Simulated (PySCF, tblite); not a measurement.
# C₅H₁₁GaS: geometry, infrared bands and NMR shifts

Aim: predict the infrared bands and NMR shifts of C₅H₁₁GaS (`C1C[S@+]2C[C@H]1[CH2][GaH2-]2`).

The runs use tblite 0.8.0 and PySCF 2.14.0, with density-fitted response routines of our own; the level of theory stands in each step. All values are computed, except where a source is named. Atoms count from 0, in the outputs and in this text.

**1. Starting geometry**

18 atoms, charge 0, multiplicity 1; geometry from: force field or distance geometry start.

Bonds of the start (Å): C0–C1 1.56, C1–S2 1.77, S2–C3 1.75, C3–C4 1.54, C4–C5 1.55, C5–Ga6 2.00, C4–C0 1.54, Ga6–S2 2.19, C0–H7 1.12, C0–H8 1.12, C1–H9 1.11, C1–H10 1.11, C3–H11 1.12, C3–H12 1.10, C4–H13 1.10, C5–H14 1.10, C5–H15 1.12, Ga6–H16 1.60, Ga6–H17 1.60.

**2. Geometry optimisation with GFN2-xTB**

What the job is given:

```
{"job": {"kind": "relax", "xc": "GFN2-xTB", "basis": "xTB"}, "charge": 0, "multiplicity": 1}
C     -1.003100     0.316500     1.062900
C     -1.197800     1.321100    -0.108300
S     -0.470200     0.537900    -1.523800
C     -0.646300    -1.086700    -0.904700
C     -0.206700    -0.902700     0.560600
C      1.311900    -0.615700     0.566600
Ga     1.646500     0.614300    -0.979500
H     -0.503900     0.810600     1.932700
H     -2.006900    -0.029900     1.406600
H     -0.683000     2.276500     0.120300
H     -2.273900     1.508900    -0.284200
H     -1.711400    -1.421200    -0.947500
H     -0.012400    -1.820500    -1.434300
H     -0.425400    -1.802900     1.161500
H      1.879800    -1.547200     0.404800
H      1.636300    -0.158500     1.541600
H      2.573700    -0.070600    -2.096100
H      2.084300     2.076400    -0.491000
```

Run with:

```bash
OMP_NUM_THREADS=1 python probes_run.py task.json out
```

The driver reads the jobs from task.json and runs them one after another.

Log:

```text
step      E/eV     max force
  0    -564.06010    3.488
  1    -564.40483    1.831
  2    -564.57890    0.705
  3    -564.61291    0.363
  4    -564.63817    0.360
  5    -564.65655    0.323
  6    -564.67224    0.359
  7    -564.68856    0.343
  8    -564.70252    0.267
  9    -564.71000    0.163
 10    -564.71406    0.159
 11    -564.71822    0.181
 12    -564.72242    0.155
 13    -564.72540    0.137
 14    -564.72729    0.114
 15    -564.72887    0.115
 16    -564.73057    0.115
 17    -564.73210    0.092
 18    -564.73336    0.109
 19    -564.73468    0.105
 20    -564.73640    0.156
 21    -564.73844    0.158
 22    -564.74051    0.120
 23    -564.74249    0.096
 24    -564.74455    0.117
 25    -564.74680    0.160
 26    -564.74877    0.126
 27    -564.75015    0.089
 28    -564.75128    0.076
 29    -564.75255    0.118
 30    -564.75390    0.138
 31    -564.75511    0.099
 32    -564.75619    0.076
 33    -564.75729    0.079
 34    -564.75850    0.115
 35    -564.75964    0.106
 36    -564.76052    0.070
 37    -564.76127    0.066
 38    -564.76207    0.085
 39    -564.76298    0.117
 40    -564.76403    0.108
 41    -564.76525    0.108
 42    -564.76661    0.097
 43    -564.76797    0.102
 44    -564.76911    0.106
 45    -564.77004    0.071
 46    -564.77099    0.105
 47    -564.77198    0.112
 48    -564.77271    0.071
 49    -564.77323    0.047
 50    -564.77355    0.043
 51    -564.77391    0.046
 52    -564.77434    0.058
 53    -564.77498    0.062
 54    -564.77558    0.054
 55    -564.77614    0.054
 56    -564.77672    0.068
 57    -564.77749    0.075
 58    -564.77853    0.090
 59    -564.77973    0.098
 60    -564.78079    0.070
 61    -564.78160    0.068
 62    -564.78229    0.060
 63    -564.78302    0.079
 64    -564.78380    0.075
 65    -564.78449    0.065
 66    -564.78505    0.058
 67    -564.78555    0.053
 68    -564.78610    0.071
 69    -564.78666    0.071
 70    -564.78717    0.057
 71    -564.78754    0.038
 72    -564.78775    0.037
 73    -564.78789    0.032
 74    -564.78807    0.028
 75    -564.78821    0.028
 76    -564.78831    0.024
 77    -564.78838    0.019
 78    -564.78844    0.018
 79    -564.78848    0.015
 80    -564.78850    0.009
```

Hardware: 1 thread of Arm Neoverse N1, shared host.

Along the way: (not every step is listed)

| step | energy from step 0 (eV) | largest force (eV/Å) |
| --- | --- | --- |
| 0 | 0.0000 | 3.4882 |
| 1 | -0.3447 | 1.8310 |
| 2 | -0.5188 | 0.7047 |
| 3 | -0.5528 | 0.3634 |
| 4 | -0.5781 | 0.3601 |
| 5 | -0.5965 | 0.3233 |
| 6 | -0.6121 | 0.3593 |
| 7 | -0.6285 | 0.3434 |
| 8 | -0.6424 | 0.2672 |
| 14 | -0.6672 | 0.1139 |
| 20 | -0.6763 | 0.1564 |
| 26 | -0.6887 | 0.1261 |
| 32 | -0.6961 | 0.0757 |
| 38 | -0.7020 | 0.0849 |
| 44 | -0.7090 | 0.1055 |
| 50 | -0.7134 | 0.0425 |
| 56 | -0.7166 | 0.0684 |
| 62 | -0.7222 | 0.0600 |
| 68 | -0.7260 | 0.0707 |
| 74 | -0.7280 | 0.0277 |
| 75 | -0.7281 | 0.0276 |
| 76 | -0.7282 | 0.0241 |
| 77 | -0.7283 | 0.0192 |
| 78 | -0.7283 | 0.0181 |
| 79 | -0.7284 | 0.0152 |
| 80 | -0.7284 | 0.0085 |

Close pairs (by a distance rule), those that changed most:

| bond | before (Å) | after (Å) | change (Å) |
| --- | --- | --- | --- |
| S2–Ga6 | 2.187 | 2.482 | +0.295 |
| S2–C3 | 1.747 | 1.824 | +0.077 |
| C1–S2 | 1.774 | 1.834 | +0.061 |
| C5–Ga6 | 2.004 | 2.051 | +0.047 |
| Ga6–H16 | 1.605 | 1.560 | -0.045 |
| Ga6–H17 | 1.603 | 1.561 | -0.041 |
| C0–C1 | 1.555 | 1.522 | -0.033 |
| C0–H7 | 1.118 | 1.091 | -0.027 |

The next job starts from the end point, and lists it.

**3. Infrared spectrum with GFN2-xTB**

What the job is given:

```
{"job": {"kind": "ir", "xc": "GFN2-xTB", "basis": "xTB"}, "charge": 0, "multiplicity": 1}
C     -1.119469     0.221838     1.055226
C     -1.032028     1.336846     0.022709
S     -0.681403     0.533526    -1.588692
C     -0.627744    -1.140403    -0.866015
C     -0.208778    -0.909643     0.579107
C      1.277481    -0.521813     0.631027
Ga     1.729167     0.628083    -1.005716
H     -0.820122     0.589407     2.037443
H     -2.146722    -0.144248     1.120030
H     -0.209121     2.028191     0.237214
H     -1.957737     1.901001    -0.074295
H     -1.619460    -1.584254    -0.959178
H      0.099639    -1.733386    -1.425725
H     -0.402058    -1.815061     1.167548
H      1.874359    -1.446066     0.605071
H      1.496535    -0.061787     1.603223
H      2.410876    -0.050099    -2.233821
H      1.927827     2.174185    -0.916816
```

Log:

```text
mode    cm-1     km/mol
  1     111.1      0.47
  2     182.3      6.16
  3     197.5      6.95
  4     239.0     27.39
  5     328.8      1.83
  6     359.6     38.19
  7     391.8      8.52
  8     406.0     30.57
  9     471.9     13.29
 10     511.1     26.76
 11     539.0    352.42
 12     644.8     31.11
 13     650.5     95.84
 14     699.0     17.02
 15     733.5    350.54
 16     746.2      5.48
 17     841.4      5.30
 18     868.6      2.84
 19     906.7      0.58
 20     966.9      2.28
 21     988.1      4.71
 22    1031.4      6.06
 23    1055.5      1.81
 24    1073.8      1.62
 25    1117.2      5.42
 26    1121.1      3.22
 27    1178.5      1.24
 28    1195.0      9.04
 29    1219.3      4.92
 30    1235.3      3.04
 31    1274.4      4.24
 32    1296.4      4.28
 33    1316.4      2.41
 34    1437.4      2.76
 35    1441.0      3.36
 36    1461.4      2.47
 37    1482.2      2.17
 38    1632.8    153.71
 39    1691.2    566.92
 40    2867.1     40.08
 41    2898.3      1.45
 42    2903.0     34.52
 43    2908.1     49.35
 44    2952.2      9.02
 45    2974.0     18.91
 46    2981.4     32.50
 47    2994.7     18.06
 48    3009.3     10.50
```

Hardware: 1 thread of Arm Neoverse N1, shared host.

Which atoms move in the most intense modes:

| cm⁻¹ | km/mol | atoms |
| --- | --- | --- |
| 360 | 38.2 | H16 40 %, H17 39 % |
| 539 | 352.4 | H17 43 %, H16 36 % |
| 650 | 95.8 | C5 26 %, H15 22 %, H14 19 % |
| 734 | 350.5 | H17 50 %, H16 44 % |
| 1633 | 153.7 | H17 61 %, H16 38 % |
| 1691 | 566.9 | H16 60 %, H17 38 % |
| 2867 | 40.1 | H14 82 % |
| 2908 | 49.4 | H13 47 %, H15 38 % |

**4. NMR shieldings: PBE0/pcSseg-1**

The job, as its differences from that of step 3:

```diff
@@ -1,2 +1,2 @@
-{"job": {"kind": "ir", "xc": "GFN2-xTB", "basis": "xTB"}, "charge": 0, "multiplicity": 1}
+{"job": {"kind": "nmr", "xc": "PBE0", "basis": "pcSseg-1"}, "charge": 0, "multiplicity": 1}
 C     -1.119469     0.221838     1.055226
```

Level: GIAO PBE0/pcSseg-1 NMR shielding, non-relativistic, gas phase.

Log:

```text
coarse grid: 66824 points
cycle   1  E = -2519.2340672733  dE =  2.604e-01  |g| = 9.694e-01  |ddm| = 3.963e+00
cycle   2  E = -2519.1857078326  dE =  4.836e-02  |g| = 1.110e+00  |ddm| = 1.126e+00
cycle   3  E = -2519.3183262585  dE = -1.326e-01  |g| = 9.826e-02  |ddm| = 7.297e-01
cycle   4  E = -2519.3200494775  dE = -1.723e-03  |g| = 3.867e-02  |ddm| = 1.452e-01
cycle   5  E = -2519.3204204842  dE = -3.710e-04  |g| = 8.250e-03  |ddm| = 4.723e-02
cycle   6  E = -2519.3204351231  dE = -1.464e-05  |g| = 1.606e-03  |ddm| = 9.819e-03
cycle   7  E = -2519.3204357731  dE = -6.500e-07  |g| = 4.586e-04  |ddm| = 2.682e-03
final grid: 140168 points
cycle   8  E = -2519.3203425702  dE = -2.273e-07  |g| = 5.896e-04  |ddm| = 3.845e-03
cycle   9  E = -2519.3203425189  dE =  5.131e-08  |g| = 7.564e-04  |ddm| = 1.387e-03
cycle  10  E = -2519.3203426570  dE = -1.381e-07  |g| = 6.859e-05  |ddm| = 7.391e-04
cycle  11  E = -2519.3203426580  dE = -1.018e-09  |g| = 1.467e-05  |ddm| = 7.992e-05
cycle  12  E = -2519.3203426581  dE = -4.638e-11  |g| = 6.178e-06  |ddm| = 2.268e-05
converged SCF energy = -2519.3203426581

GIAO shielding tensors (ppm)
atom      isotropic    diamagn.    paramagn.     s11        s22        s33       span
  0 C      145.568     247.071    -101.503    119.165    143.252    174.288     55.123
  1 C      146.658     251.521    -104.863    110.943    148.233    180.798     69.855
  2 S      572.428    1055.814    -483.386    299.890    589.344    828.051    528.161
  3 C      135.842     252.229    -116.387     96.974    148.834    161.717     64.743
  4 C      141.154     246.079    -104.925    124.306    142.355    156.801     32.494
  5 C      171.220     247.347     -76.127    148.078    166.381    199.201     51.123
  6 Ga    1411.402    2636.561   -1225.159   1365.883   1400.558   1467.764    101.880
  7 H       29.864      29.907      -0.043     25.277     26.462     37.853     12.576
  8 H       30.086      30.551      -0.465     24.195     27.101     38.962     14.767
  9 H       28.649      29.676      -1.027     22.904     27.930     35.114     12.210
 10 H       28.762      29.433      -0.671     22.570     25.787     37.930     15.360
 11 H       28.887      30.856      -1.969     22.231     25.985     38.446     16.215
 12 H       29.074      30.594      -1.520     24.809     25.547     36.865     12.056
 13 H       28.578      30.731      -2.153     23.577     25.820     36.338     12.761
 14 H       30.459      30.063       0.396     25.446     27.125     38.806     13.360
 15 H       31.232      30.182       1.050     26.150     28.225     39.322     13.172
 16 H       27.056      28.548      -1.492     20.072     21.914     39.182     19.110
 17 H       27.173      28.319      -1.146     20.315     22.970     38.234     17.918
```

Wall time 74 s (1 thread of Arm Neoverse N1, shared host); peak memory 0.86 GiB.

The references, computed at this level on geometries of the same kind, shield at (ppm): 1H TMS 31.72, 13C TMS 186.9, 33S CS2 504. Their shielding less the atom's gives the shift. The references are single molecules in the gas phase.

| atoms | environment | σ (ppm) | δ (ppm) |
| --- | --- | --- | --- |
| C3 | sp3 CH2 bonded to S | 135.8 | 51.1 |
| C4 | sp3 CH in a ring | 141.2 | 45.8 |
| C0 | sp3 CH2 in a ring | 145.6 | 41.4 |
| C1 | sp3 CH2 bonded to S | 146.7 | 40.3 |
| C5 | sp3 CH2 bonded to Ga | 171.2 | 15.7 |
| H16 | hydrogen on a Ga bonded to C, S, in a 5-membered ring | 27.06 | 4.66 |
| H17 | hydrogen on a Ga bonded to C, S, in a 5-membered ring | 27.17 | 4.54 |
| H13 | hydrogen on an sp3 CH in a ring | 28.58 | 3.14 |
| H9 | hydrogen on an sp3 CH2 bonded to S | 28.65 | 3.07 |
| H10 | hydrogen on an sp3 CH2 bonded to S | 28.76 | 2.95 |
| H11 | hydrogen on an sp3 CH2 bonded to S | 28.89 | 2.83 |
| H12 | hydrogen on an sp3 CH2 bonded to S | 29.07 | 2.64 |
| H7 | hydrogen on an sp3 CH2 in a ring | 29.86 | 1.85 |
| H8 | hydrogen on an sp3 CH2 in a ring | 30.09 | 1.63 |
| H14 | hydrogen on an sp3 CH2 bonded to Ga | 30.46 | 1.26 |
| H15 | hydrogen on an sp3 CH2 bonded to Ga | 31.23 | 0.48 |
| S2 | sulfur bonded to 2 C, Ga, in a 5-membered ring | 572 | -69 |
| Ga6 | Ga bonded to C, S, 2 H, in a 5-membered ring | 1411 | – |

The run also stored atomic charges by several schemes (e):

| atoms | Mulliken | IAO | Hirshfeld | ESP fit |
| --- | --- | --- | --- | --- |
| C0 | -0.12 | -0.26 | -0.07 | -0.38 |
| C1 | -0.31 | -0.33 | -0.06 | 0.15 |
| S2 | -0.02 | 0.24 | 0.12 | -0.15 |
| C3 | -0.23 | -0.33 | -0.06 | -0.14 |
| C4 | -0.35 | -0.09 | -0.03 | 0.19 |
| C5 | -0.47 | -0.55 | -0.20 | -0.39 |
| Ga6 | 0.35 | 0.29 | 0.25 | 0.51 |

Mayer bond orders: C0–C1 1.00, C1–S2 0.95, S2–C3 0.94, C3–C4 0.98, C4–C5 1.00, C5–Ga6 0.80, C4–C0 1.00, Ga6–S2 0.37.

Ring of atoms C0, C1, S2, C3, C4: NICS(0) -11.2, NICS(1) -6.8, NICS(1)zz -12.3 ppm (means of both faces; NICS(1) differs between them: -8.5 and -5.0).

The two faces differ (NICS(1)zz -16.0 and -8.5 ppm).

Ring of atoms S2, C3, C4, C5, Ga6: NICS(0) -8.9, NICS(1) -6.9, NICS(1)zz -6.1 ppm (means of both faces; NICS(1) differs between them: -8.8 and -5.1).

**5. Outcome**

```
                                 quantity                                                                 value
strongest single infrared mode (GFN2-xTB)                                                 1691 cm⁻¹, 567 km/mol
             zero-point energy (GFN2-xTB)                                                         88.0 kcal/mol
   13C shifts against TMS (PBE0/pcSseg-1)                                      51.1, 45.8, 41.4, 40.3, 15.7 ppm
    1H shifts against TMS (PBE0/pcSseg-1)  4.66, 4.54, 3.14, 3.07, 2.95, 2.83, 2.64, 1.85, 1.63, 1.26, 0.48 ppm
   33S shifts against CS2 (PBE0/pcSseg-1)                                                               -69 ppm
         shieldings of Ga (PBE0/pcSseg-1)                                                        Ga6 1411.4 ppm
```

Over 80 steps the energy fell by 0.728 eV; of the close pairs, S2–Ga6 changed most, 2.187 to 2.482 Å. All 48 modes are real, so the xTB geometry is a minimum. The strongest single mode, at 1691 cm⁻¹, moves mainly H16 and H17. GFN2-xTB is a fitted tight-binding method: band positions and strengths are rough. Its intensities can rank the bands wrongly. At PBE0/pcSseg-1: The widest tensor belongs to S2: span 528 ppm, with a paramagnetic part of -483 ppm. Spin-orbit coupling is left out, which matters for shieldings and couplings at and beside the heavy atoms.
